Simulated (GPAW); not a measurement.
MgO2:

```
CELL_PARAMETERS angstrom
1.60476 0.92651 3.49398
-1.60476 0.92651 3.49398
0.00000 -1.85302 3.49398
ATOMIC_POSITIONS crystal
Mg 0.00000 0.00000 0.00000
O 0.57121 0.57121 0.57121
O 0.42879 0.42879 0.42879
```

The cell comes from a database or a generator and needn't be the stable form of this composition.

Base run:

- Program: GPAW 26.7.0
- Functional: PBEsol
- Potentials or basis: PAW data sets generated in the run's folder for this functional
- Cutoff: 800 eV
- Basis: pw
- k mesh: 10 × 10 × 10
- Occupations: fermi-dirac, width 0.05 eV
- Spin: no spin polarisation

Its results: band gap on the k mesh 2.26 eV, direct; pressure -4.5 GPa; largest force 0.326 eV/Å.

Question: The run is repeated on the same cell with these changes: k mesh from 10 × 10 × 10 to 7 × 7 × 7. What comes out?

Answer: Band gap on the k mesh 2.37 eV, indirect (least direct gap 2.38 eV); pressure -4.5 GPa; largest force 0.326 eV/Å.

Caveats: the mesh misses the band edges, which the band path finds closer together (some runs).

Not every run made on this cell is shown here.

Wall times with 3 atoms in the input: PBEsol band structure, 67 s; PBEsol single point, 82 s. They ran on one thread of Arm Neoverse V2. This isn't a like-for-like benchmark. The hosts were shared with other jobs.
